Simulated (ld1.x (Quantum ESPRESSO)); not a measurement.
**Francium: generating and testing a TM potential**

Do these settings give a usable potential? It is generated, then checked for transferability, scattering, ghosts and hardness.

The numbers are computed with ld1.x (Quantum ESPRESSO) 7.5 (PBE, scalar-relativistic, spin-unpolarised reference atom).

## (1) Starting point

The settings as typed:

- element: francium (Fr, Z = 87)
- type: norm-conserving Troullier–Martins (Kleinman–Bylander form)
- frozen core: [Rn]
- valence charge: 1
- reference configuration: 7s1 7p0
- partial waves: 7s (bound): rc 4.20 bohr; 7p (bound, empty): rc 3.75 bohr; 5f channel at -0.1 Ry: rc 3.25 bohr; 6d channel at -0.2 Ry: rc 3.65 bohr
- local potential: the d channel
- core correction: not asked for

The nodes and maxima of the atom's own shells, from an earlier all-electron run, set the scale for the radii.

All-electron outer shells of the reference configuration (PBE, scalar-relativistic, ld1.x):

```
shell  level (eV)  outermost node (bohr)  outermost maximum (bohr)
   6p      -12.21                   1.01                      1.93
   7s       -2.17                   2.12                      4.58
   7p       -0.61                   2.81                      7.00
   6d       -0.22                   1.29                      4.81
```

## (2) Generation

Contents of Fr.in:

```
 &input
   title='Fr', zed=87., rel=1, dft='PBE', iswitch=3,
   config='[Rn] 5f-2 6d-2 7s1 7p0',
   nld=4, rlderiv=4.55, eminld=-2.0, emaxld=5.0, deld=0.02
 /
 &inputp
   pseudotype=2, tm=.true., lloc=2,
   nlcc=.false.,
   file_pseudopw='Fr.UPF', file_wfcaegen='ae.wfc', file_wfcncgen='nc.wfc', file_beta='beta', file_chi='chi'
 /
4
7S  1  0   1.00   0.00  4.20  4.20  0.0
7P  2  1   0.00   0.00  3.75  3.75  0.0
5F  4  3  -2.00  -0.10  3.25  3.25  0.0
6D  3  2  -2.00  -0.20  3.65  3.65  0.0
 &test
   configts(1)='7s1 7p0'
 /
```

Started as:

```sh
$ ld1.x < Fr.in > Fr.out
```

Output in Fr.out (without the banner and most projector matrices):

```text
     Program LD1 v.7.5
     --------------------------- All-electron run ----------------------------

     Fr
     scalar relativistic calculation

     atomic number is 87.00
     dft =PBE   lsd =0 sic =0 latt =0  beta=0.20 tr2=1.0E-14
     Exchange-correlation= PBE
                           (   1   4   3   4   0   0   0)
     mesh =1287 r(mesh) = 100.39294 a.u. xmin = -7.00 dx = 0.01250
     1 Ry =  13.60569312 eV, c = 137.03599908

     n l     nl                  e(Ry)          e(Ha)          e(eV)
     1 0     1S 1( 2.00)     -7454.2557     -3727.1278   -101420.3152
     2 0     2S 1( 2.00)     -1363.6448      -681.8224    -18553.3321
     2 1     2P 1( 6.00)     -1152.1225      -576.0612    -15675.4247
     3 0     3S 1( 2.00)      -336.3703      -168.1851     -4576.5508
     3 1     3P 1( 6.00)      -276.7859      -138.3930     -3765.8646
     4 0     4S 1( 2.00)       -81.3830       -40.6915     -1107.2723
     4 1     4P 1( 6.00)       -61.8903       -30.9452      -842.0611
     3 2     3D 1(10.00)      -220.7715      -110.3858     -3003.7498
     5 0     5S 1( 2.00)       -16.3009        -8.1504      -221.7846
     5 1     5P 1( 6.00)       -10.5502        -5.2751      -143.5433
     4 2     4D 1(10.00)       -40.8189       -20.4095      -555.3701
     6 0     6S 1( 2.00)        -2.0914        -1.0457       -28.4553
     5 2     5D 1(10.00)        -4.2350        -2.1175       -57.6198
     4 3     4F 1(14.00)       -17.9464        -8.9732      -244.1736
     6 1     6P 1( 6.00)        -0.8972        -0.4486       -12.2075
     7 0     7S 1( 1.00)        -0.1594        -0.0797        -2.1693
     7 1     7P 1( 0.00)        -0.0445        -0.0223        -0.6055

     final scf error:  1.7E-15 reached in  26 iterations

     Etot =  -48517.208602 Ry,  -24258.604301 Ha, -660110.251428 eV

     Ekin =   55907.774861 Ry,   27953.887430 Ha,  760664.027947 eV
     Encl = -121919.753412 Ry,  -60959.876706 Ha,-1658802.750553 eV
     Eh   =   18350.519882 Ry,    9175.259941 Ha,  249671.542162 eV
     Exc  =    -855.749933 Ry,    -427.874967 Ha,  -11643.070984 eV

     normalization and overlap integrals

     s(1S/1S) =  1.000000  <r> =   0.0148  <r2> =    0.0003  r(max) =   0.0090
     s(2S/2S) =  1.000000  <r> =   0.0622  <r2> =    0.0046  r(max) =   0.0528
     s(2P/2P) =  1.000000  <r> =   0.0572  <r2> =    0.0040  r(max) =   0.0443
     s(3S/3S) =  1.000000  <r> =   0.1604  <r2> =    0.0295  r(max) =   0.1491
     s(3P/3P) =  1.000000  <r> =   0.1635  <r2> =    0.0310  r(max) =   0.1491
     s(4S/4S) =  1.000000  <r> =   0.3501  <r2> =    0.1382  r(max) =   0.3317
     s(4P/4P) =  1.000000  <r> =   0.3751  <r2> =    0.1597  r(max) =   0.3531
     s(3D/3D) =  1.000000  <r> =   0.1484  <r2> =    0.0258  r(max) =   0.1220
     s(5S/5S) =  1.000000  <r> =   0.7497  <r2> =    0.6284  r(max) =   0.7023
     s(5P/5P) =  1.000000  <r> =   0.8475  <r2> =    0.8070  r(max) =   0.7859
     s(4D/4D) =  1.000000  <r> =   0.3914  <r2> =    0.1764  r(max) =   0.3576
     s(6S/6S) =  1.000000  <r> =   1.7622  <r2> =    3.4830  r(max) =   1.5826
     s(5D/5D) =  1.000000  <r> =   1.0341  <r2> =    1.2213  r(max) =   0.9018
     s(4F/4F) =  1.000000  <r> =   0.3972  <r2> =    0.1863  r(max) =   0.3156
     s(6P/6P) =  1.000000  <r> =   2.2592  <r2> =    5.7989  r(max) =   1.9330
     s(7S/7S) =  1.000000  <r> =   5.5138  <r2> =   34.7146  r(max) =   4.5795
     s(7P/7P) =  1.000000  <r> =   8.5605  <r2> =   84.0923  r(max) =   7.0048

     ------------------------ End of All-electron run ------------------------

     --------------------- Generating NC pseudopotential ---------------------

      Generating local pot.: lloc=2, matching radius rcloc =   3.6500

      Wfc   7S  rcut= 4.196  Using Troullier-Martins method

      Wfc   7P  rcut= 3.797  Using Troullier-Martins method

      Wfc   5F  rcut= 3.268  Using Troullier-Martins method

     ------------------- End of pseudopotential generation -------------------

     [... the all-electron block is printed once more ...]


     Computing logarithmic derivative in   4.55107
     Computing logarithmic derivative in   4.55107
     Computing the partial wave expansion
     R is outside the sphere for l=    0 j= 0.00
     R is outside the sphere for l=    1 j= 0.00
       no projector for channel:   2
     R is outside the sphere for l=    3 j= 0.00

     ---------------------- Testing the pseudopotential ----------------------

     Fr
     scalar relativistic calculation

     atomic number is 87.00   valence charge is  1.00
     dft =PBE   lsd =0 sic =0 latt =0  beta=0.20 tr2=1.0E-14
     mesh =1287 r(mesh) = 100.39294 xmin = -7.00 dx = 0.01250

     n l     nl             e AE (Ry)        e PS (Ry)    De AE-PS (Ry)
     1 0     7S   1( 1.00)       -0.15944       -0.15944        0.00000
     2 1     7P   1( 0.00)       -0.04450       -0.04450       -0.00000

     eps = 4.0E-15  iter =  9

     Etot =  -48517.208602 Ry,  -24258.604301 Ha, -660110.251428 eV
     Etotps =    -0.276661 Ry,      -0.138331 Ha,      -3.764165 eV

     Ekin =       0.091298 Ry,       0.045649 Ha,       1.242178 eV
     Encl =      -0.491300 Ry,      -0.245650 Ha,      -6.684478 eV
     Ehrt =       0.163480 Ry,       0.081740 Ha,       2.224259 eV
     Ecxc =      -0.159294 Ry,      -0.079647 Ha,      -2.167299 eV
     Epseu=       0.119154 Ry,       0.059577 Ha,       1.621175 eV

     ---------------------- End of pseudopotential test ----------------------
```

Run time: 1.7 s. Hardware: 1 thread of Neoverse-V1, shared host. (Generation and the later configuration tests together.)

Partial waves on a coarse radial grid (AE all-electron, PS pseudo):

| r (bohr) | 7s AE | 7s PS | 7p AE | 7p PS |
| --- | --- | --- | --- | --- |
| 0.210 | -0.0489 | 0.0074 | -0.0220 | 0.0155 |
| 0.420 | 0.0304 | 0.0153 | -0.0036 | 0.0550 |
| 0.630 | 0.1294 | 0.0240 | 0.0784 | 0.1009 |
| 0.840 | 0.0148 | 0.0342 | 0.0520 | 0.1335 |
| 1.050 | -0.1264 | 0.0462 | -0.0208 | 0.1418 |
| 1.260 | -0.2036 | 0.0608 | -0.0866 | 0.1277 |
| 1.470 | -0.2103 | 0.0785 | -0.1273 | 0.1023 |
| 1.680 | -0.1663 | 0.1000 | -0.1424 | 0.0767 |
| 1.890 | -0.0935 | 0.1259 | -0.1370 | 0.0570 |
| 2.100 | -0.0085 | 0.1563 | -0.1169 | 0.0445 |
| 2.310 | 0.0778 | 0.1911 | -0.0873 | 0.0383 |
| 2.520 | 0.1586 | 0.2297 | -0.0522 | 0.0376 |
| 2.730 | 0.2304 | 0.2705 | -0.0144 | 0.0425 |
| 2.940 | 0.2919 | 0.3118 | 0.0239 | 0.0539 |
| 3.150 | 0.3430 | 0.3513 | 0.0616 | 0.0731 |
| 3.360 | 0.3840 | 0.3868 | 0.0977 | 0.1002 |
| 3.570 | 0.4161 | 0.4167 | 0.1318 | 0.1319 |
| 3.780 | 0.4401 | 0.4402 | 0.1636 | 0.1636 |
| 3.990 | 0.4571 | 0.4571 | 0.1930 | 0.1930 |
| 4.200 | 0.4681 | 0.4681 | 0.2200 | 0.2200 |
| 4.410 | 0.4740 | 0.4740 | 0.2445 | 0.2445 |
| 4.620 | 0.4755 | 0.4755 | 0.2667 | 0.2667 |
| 4.830 | 0.4733 | 0.4733 | 0.2866 | 0.2866 |
| 5.040 | 0.4682 | 0.4682 | 0.3043 | 0.3043 |
| 5.250 | 0.4604 | 0.4604 | 0.3198 | 0.3198 |
| 5.460 | 0.4505 | 0.4505 | 0.3332 | 0.3332 |

## (3) Transferability test

Contents of Fr.test.in:

```
 &input
   title='Fr', zed=87., rel=1, dft='PBE', iswitch=2,
   config='[Rn] 5f-2 6d-2 7s1 7p0'
 /
 &test
   file_pseudo='Fr.UPF', nconf=3,
   configts(1)='7s1 7p0',
   configts(2)='7s0.5 7p0',
   configts(3)='7s0 7p1'
 /
```

Started as:

```sh
$ ld1.x < Fr.test.in > Fr.test.out
```

Fr.test.out, the pseudopotential blocks, each with the warnings that came before it, cut to the lines that bear on the results:

```text
     ---------------------- Testing the pseudopotential ----------------------

     Fr
     scalar relativistic calculation

     atomic number is 87.00   valence charge is  1.00
     dft =PBE   lsd =0 sic =0 latt =0  beta=0.20 tr2=1.0E-14
     mesh =1287 r(mesh) = 100.39294 xmin = -7.00 dx = 0.01250

     n l     nl             e AE (Ry)        e PS (Ry)    De AE-PS (Ry)
     1 0     7S   1( 1.00)       -0.15944       -0.15944        0.00000
     2 1     7P   1( 0.00)       -0.04450       -0.04450       -0.00000

     eps = 6.6E-15  iter =  3

     Etot =  -48517.208602 Ry,  -24258.604301 Ha, -660110.251427 eV
     Etotps =    -0.276661 Ry,      -0.138331 Ha,      -3.764165 eV

     Ekin =       0.091298 Ry,       0.045649 Ha,       1.242178 eV
     Encl =      -0.491300 Ry,      -0.245650 Ha,      -6.684477 eV
     Ehrt =       0.163480 Ry,       0.081740 Ha,       2.224259 eV
     Ecxc =      -0.159294 Ry,      -0.079647 Ha,      -2.167299 eV
     Epseu=       0.119154 Ry,       0.059577 Ha,       1.621174 eV

     ---------------------- End of pseudopotential test ----------------------

     BEWARE! Errors in PS-KS equations
     Warning: n=1, l=0 expected 0 nodes, found 1
     Warning: n=2, l=1 expected 0 nodes, found 1
     ---------------------- Testing the pseudopotential ----------------------

     Fr
     [...]
     n l     nl             e AE (Ry)        e PS (Ry)    De AE-PS (Ry)
     1 0     7S   1( 0.50)       -0.29443       -0.28575       -0.00868  !
     2 1     7P   1( 0.00)       -0.14746       -0.14746        0.00000

     eps = 9.3E-18  iter = 99

     Etot =  -48517.095869 Ry,  -24258.547934 Ha, -660108.717608 eV
     Etotps =    -0.142874 Ry,      -0.071437 Ha,      -1.943902 eV
     dEtot_ae =       0.112734 Ry
     dEtot_ps =       0.133787 Ry,   Delta E=      -0.021053 Ry

     [...]
     ---------------------- End of pseudopotential test ----------------------

     BEWARE! Errors in PS-KS equations
     ---------------------- Testing the pseudopotential ----------------------

     Fr
     [...]
     n l     nl             e AE (Ry)        e PS (Ry)    De AE-PS (Ry)
     1 0     7S   1( 0.00)       -0.21564       -0.21564        0.00000
     2 1     7P   1( 1.00)       -0.09354       -0.09354        0.00000

     eps = 3.0E-31  iter =  3

     Etot =  -48517.090508 Ry,  -24258.545254 Ha, -660108.644679 eV
     Etotps =    -0.093537 Ry,      -0.046768 Ha,      -1.272634 eV
     dEtot_ae =       0.118094 Ry
     dEtot_ps =       0.183124 Ry,   Delta E=      -0.065030 Ry

     [...]
     ---------------------- End of pseudopotential test ----------------------
```

2 tests gave no usable energy difference (7s0.5 7p0; 7s0 7p1).

## (4) Logarithmic derivatives

Taken from the files of the generation run. The phase is arctan(r·u′/u) with u = r·R, unwrapped, with energies in Ry. A pole is an energy at which the radial function vanishes at the test radius. The pseudo phase is shifted by a multiple of π to meet the all-electron one at the reference energy. Levels narrower than the energy grid can be missing from the poles. The last column is the largest difference on the grid between −1 and +1 Ry.

| channel | radius (bohr) | reference (Ry) | poles AE | poles PS | window around the reference with phases within 0.05 rad (Ry) | largest difference near zero (rad) |
| --- | --- | --- | --- | --- | --- | --- |
| s | 4.55 | -0.16 | 0.68, 3.85 | -0.21, 0.70, 2.97 | -0.2 to 1.5 | 3.133 |
| p | 4.55 | -0.04 | -0.85, 1.45, 4.90 | 0.09, 2.53 | -0.5 to 0.0 | 2.777 |
| d | 4.55 | -0.20 | 0.43, 2.79 | 0.42, 2.64 | below 1.1 | 0.012 |
| f | 4.55 | -0.10 | 0.69, 2.15, 4.94 | 0.74, 2.60 | below 0.4 | 0.101 |

Phases (rad) along the scan:

| E (Ry) | s AE | s PS | p AE | p PS |
| --- | --- | --- | --- | --- |
| -2.00 | 1.415 | 4.540 | 1.402 | -1.732 |
| -1.52 | 1.370 | 4.506 | 1.366 | -1.755 |
| -1.04 | 1.308 | 4.443 | 1.203 | -1.792 |
| -0.56 | 1.133 | 4.262 | -1.803 | -1.858 |
| -0.08 | -0.486 | -0.473 | -2.030 | -2.032 |
| 0.40 | -1.466 | -1.455 | -3.597 | -5.672 |
| 0.88 | -1.624 | -1.620 | -4.535 | -7.277 |
| 1.36 | -1.748 | -1.770 | -4.694 | -7.657 |
| 1.84 | -2.104 | -2.906 | -4.782 | -7.773 |
| 2.32 | -4.186 | -4.539 | -4.891 | -7.833 |
| 2.80 | -4.559 | -4.683 | -5.292 | -7.877 |
| 3.28 | -4.653 | -4.759 | -7.416 | -7.919 |
| 3.76 | -4.704 | -4.859 | -7.713 | -7.975 |
| 4.24 | -4.745 | -5.346 | -7.795 | -8.092 |
| 4.72 | -4.790 | -7.565 | -7.840 | -8.814 |

## (5) Plane-wave convergence, by spherical Bessel functions

This step uses the generator's waves and projectors in a separate script. Basis: spherical Bessel functions vanishing at 20 bohr, q² up to the cutoff; potential fixed at the reference.

All-electron valence levels (Ry): 7s -0.1594, 7p -0.0445. The lowest levels of each channel (Ry) by cutoff; the last column sums, over occupied levels, occupation times the distance from the level at 400 Ry. A positive value at high cutoff is not a bound level.

| cutoff (Ry) | s #1 | s #2 | p #1 | p #2 | f #1 | d #1 | Σ f·Δε (mRy) |
| --- | --- | --- | --- | --- | --- | --- | --- |
| 6 | -0.2074 | -0.1593 | -2.9652 | -0.0346 | 0.0777 | -0.0149 | 0.1 |
| 8 | -0.2122 | -0.1594 | -3.7762 | -0.0354 | 0.0776 | -0.0152 | 0.0 |
| 10 | -0.2126 | -0.1594 | -4.5445 | -0.0365 | 0.0776 | -0.0152 | 0.0 |
| 400 | -0.2131 | -0.1594 | -7.6726 | -0.0436 | 0.0775 | -0.0152 | 0.0 |

The sum stays within 10 mRy from 6 Ry or less and within 1 mRy from 6 Ry or less. The sum leaves out empty levels, which can need more. Ghost test: ghost states, bound below the all-electron valence or empty levels of the same l: p at -104.4 eV, s at -2.90 eV.

## (6) Summary of results

```
                                                quantity                           value
               cutoffs for 10 and 1 mRy, occupied levels   6 Ry or less and 6 Ry or less
                                            bound ghosts  p at -104.39 eV, s at -2.90 eV
                                     configuration tests     no usable energy difference
largest phase difference near zero energy, channels read                       3.133 rad
```

What this shows: A bound ghost (p, s) makes it unfit for use: electrons can fall into a state that the atom doesn't have. Of the tests 2 gave no usable energy difference, which is a warning in itself. The potential is soft on the atom at that tolerance: the looser tolerance needs 6 Ry or less. A step near π is an extra or missing state, not a misfit of shape. The pseudo curves have poles with no partner nearby in the atom's: s at -0.21 Ry, p at 0.09 Ry. At positive energy that is a spurious or a displaced resonance. These are tests on the free atom; a crystal test is still owed.
